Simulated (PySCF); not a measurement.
# RbF (SMILES [F][Rb]) at TPSS/def2-TZVP (core potential)

What is the vertical ionisation energy of RbF at TPSS/def2-TZVP (core potential)? Input form: a Python script.

The calculation is run with PySCF 2.14.0.

6 further runs of the same task are left out: 6 set aside as unsound or not needed.

## 1. Starting point

RbF: 2 atoms, total charge 0, spin state singlet. As SMILES, `[F][Rb]`. Geometry: relaxed at PBE0-D4/def2-TZVP.

Bond lengths: F1–Rb2 2.340 Å.

## 2. The energy at TPSS/def2-TZVP (core potential)

Input file run.py:

```python
# RbF
from pyscf import gto, dft

molecule = gto.Mole()
molecule.atom = '''
F        0.000000       0.000000      -0.070970
Rb       0.000000       0.000000       2.268560
'''
molecule.verbose = 4
molecule.basis = 'def2-tzvp'
molecule.spin = 0
molecule.ecp = {'Rb': 'def2-svp'}
molecule.max_memory = 1860
molecule.build()

ks = dft.RKS(molecule)
ks.xc = 'tpss'
ks.grids.level = 5
ks.conv_tol = 1e-10
ks.kernel()
if not ks.converged:
    ks = ks.newton().run(ks.mo_coeff, ks.mo_occ)

energy = ks.e_tot
print('E(%s) = %.9f' % ('TPSS', energy))
```

Command:

```sh
$ OMP_NUM_THREADS=1 python run.py
```

What it wrote:

```text
PySCF version 2.14.0

[INPUT] num. atoms = 2
[INPUT] num. electrons = 18
[INPUT] charge = 0
[INPUT] spin (= nelec alpha-beta = 2S) = 0
[INPUT] symmetry False subgroup None
[INPUT] Mole.unit = angstrom
[INPUT] Symbol           X                Y                Z      unit          X                Y                Z       unit  Magmom
[INPUT]  1 F      0.000000000000   0.000000000000  -0.070970000000 AA    0.000000000000   0.000000000000  -0.134113863060 Bohr   0.0
[INPUT]  2 Rb     0.000000000000   0.000000000000   2.268560000000 AA    0.000000000000   0.000000000000   4.286957097143 Bohr   0.0

nuclear repulsion = 18.3213526154911
number of shells = 24
number of NR pGTOs = 89
number of NR cGTOs = 64
basis = def2-tzvp
ecp = {'Rb': 'def2-svp'}

[... 58 lines left out ...]
converged SCF energy = -124.033391840999
E(TPSS) = -124.033391841
```

Run time: 7.5 s. Hardware: 1 thread of Arm Neoverse V2, shared host; peak memory 0.34 GiB.

## 3. The doublet cation, same level

Input file input.py:

```python
from pyscf import gto, dft

system = gto.Mole()
system.atom = 'F -0.000000 0.000000 -0.070970; Rb 0.000000 -0.000000 2.268560'
system.spin = 1
system.ecp = {'Rb': 'def2-svp'}
system.basis = 'def2-tzvp'
system.verbose = 3
system.charge = 1
system.max_memory = 1860
system.build()

mf = dft.UKS(system, xc='tpss')
mf.conv_tol = 1e-10
mf.grids.level = 5
mf.kernel()
if not mf.converged:
    mf = mf.newton().run(mf.mo_coeff, mf.mo_occ)

e_final = mf.e_tot
print('E(%s) = %.9f' % ('TPSS', e_final))
```

Command:

```sh
$ OMP_NUM_THREADS=1 python input.py
```

What it wrote:

```text
WARN: HOMO -0.563183308898203 >= LUMO -0.563183308898218

converged SCF energy = -123.686904680511  <S^2> = 0.75151754  2S+1 = 2.001517
E(TPSS) = -123.686904681
```

Wall time 11 s (1 thread of Arm Neoverse V2, shared host); peak memory 0.35 GiB.

## 4. Results

Level: TPSS/def2-TZVP (core potential).

| quantity | value |
| --- | --- |
| singlet RbF: total energy | -124.03339 Eh |
| singlet RbF: dipole moment | 8.70 D |
| singlet RbF: HOMO energy | -4.38 eV |
| singlet RbF: LUMO energy | -1.51 eV |
| singlet RbF: HOMO–LUMO gap | 2.88 eV |
| doublet cation: total energy | -123.68690 Eh |
| doublet cation: HOMO energy (highest over α and β) | -16.25 eV |
| doublet cation: LUMO energy (lowest over α and β) | -14.78 eV |
| doublet cation: ⟨S²⟩ | 0.752 |
| vertical ionisation energy (to the doublet cation) | 9.428 eV |

What this shows: Removing an electron at fixed nuclei costs 9.43 eV (217 kcal/mol). The negative HOMO energy of the first species, 4.38 eV, lies 5.04 eV below that difference.
